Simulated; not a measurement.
# BrClH2O2Sn: single point from an input written key by key

The task is a single point from an input written key by key, for BrClH2O2Sn.

Computed with an electronic-structure code, driven from Python. Level of theory: wB97X/def2-SVP.

## Step 1: The structure

Bond lengths: O1–Sn2 1.963 Å, Sn2–O3 1.951 Å, Sn2–Cl4 2.300 Å, Sn2–Br5 2.527 Å, O1–H6 1.059 Å, O3–H7 0.998 Å. Angles: O1–Sn2–O3 108.0°, O1–Sn2–Cl4 110.8°, O1–Sn2–Br5 111.3°, O3–Sn2–Cl4 107.9°, O3–Sn2–Br5 109.2°, Cl4–Sn2–Br5 109.5°, Sn2–O1–H6 103.0°, Sn2–O3–H7 107.7°.

No structure file is read: the coordinates are typed or built in the script.

## Step 2: The script

Contents of deck_brclh2o2sn.py:

```python
'''Run BrClH2O2Sn from an input written out key by key.'''

import dft as az
import numpy as np
import pandas as pd

DECK = '''
crystal:
  periodic: [false, false, false]
  atoms:
    - { symbol: O, position_ang: [-0.6007, 0.6394, 1.4948] }
    - { symbol: Sn, position_ang: [-0.0066, 0.0425, -0.278] }
    - { symbol: O, position_ang: [1.8096, -0.6489, -0.1039] }
    - { symbol: Cl, position_ang: [-1.34, -1.6616, -1.0573] }
    - { symbol: Br, position_ang: [-0.017, 1.9475, -1.9377] }
    - { symbol: H, position_ang: [-1.5661, 1.0292, 1.3035] }
    - { symbol: H, position_ang: [1.7821, -1.4162, 0.5329] }
basis:
  gaussian: { orbitals: def2-SVP }
hamiltonian:
  xc: { name: wB97X }
output:
  forces: true
'''


def main() -> None:
    session = az.Session.from_yaml(DECK)
    report = session.plan(threads=1).execute().report

    for key in ('converged', 'free_energy_ev', 'reference_energy_ev', 'n_frozen', 'n_occupied', 'n_virtual'):
        print(f'{key:22s} {report[key]}')
    symbols = ['O', 'Sn', 'O', 'Cl', 'Br', 'H', 'H']
    state = report['mean_field']['state']
    print(f'mean field: {state["energy"]["hartree"]:.7f} Ha, <S^2> = {abs(state["spin_squared"]):.4f}, stability: {state.get("stability", {}).get("kind")}')

    forces = np.array(report['forces_ev_ang'])
    print('largest force', round(float(np.linalg.norm(forces, axis=1).max()), 4), 'eV/A, rms', round(float(np.sqrt((forces ** 2).mean())), 4))
    charges = report['charge_distribution']
    table = pd.DataFrame({'atom': symbols, 'mulliken': charges['mulliken_charges_e'], 'lowdin': charges['lowdin_charges_e']})
    print(table.round(3).to_string())
    print('dipole (e A):', np.round(charges['dipole_moment_e_ang'], 4) + 0.0)


if __name__ == '__main__':
    main()
```

## Step 3: Launch

Launch:

```console
$ python deck_brclh2o2sn.py
```

What it wrote:

```text
converged              True
free_energy_ev         -92514.94131518264
reference_energy_ev    -92514.94131518264
n_frozen               0
n_occupied             [46, 46]
n_virtual              [68, 68]
mean field: -3399.8613845 Ha, <S^2> = 0.0000, stability: minimum
largest force 3.8289 eV/A, rms 1.2762
  atom  mulliken  lowdin
0    O    -0.472  -0.086
1   Sn     0.995  -0.087
2    O    -0.463  -0.043
3   Cl    -0.256   0.086
4   Br    -0.256   0.046
5    H     0.234   0.067
6    H     0.218   0.017
dipole (e A): [-0.267  -0.0827  0.2254]
```

It took 17 s on 1 thread of Arm Neoverse V1, shared host; peak memory 0.47 GiB.

## Step 4: Size and end state of the run

From the engine's report, whether the script printed it or not:

| item | value |
| --- | --- |
| SCF cycles in all | 19 |
| orbitals | 114 |
| total energy (eV) | -92514.94132 |

## Step 5: Outcome

```
     quantity           value
 total energy  -92514.9413 eV
largest force      3.829 eV/Å
dipole moment          1.72 D
```

Forces reach 3.83 eV/Å, so the atoms aren't at rest. Notes:
- The geometry is a force-field or estimated start, not a minimum of this method, and the basis set is short of its limit.
- def2 sets replace the cores of elements past krypton by effective core potentials.
- The Löwdin charges here are taken after orthogonalising the functions within each atom; they differ from plain Löwdin charges, and their signs can be unphysical.
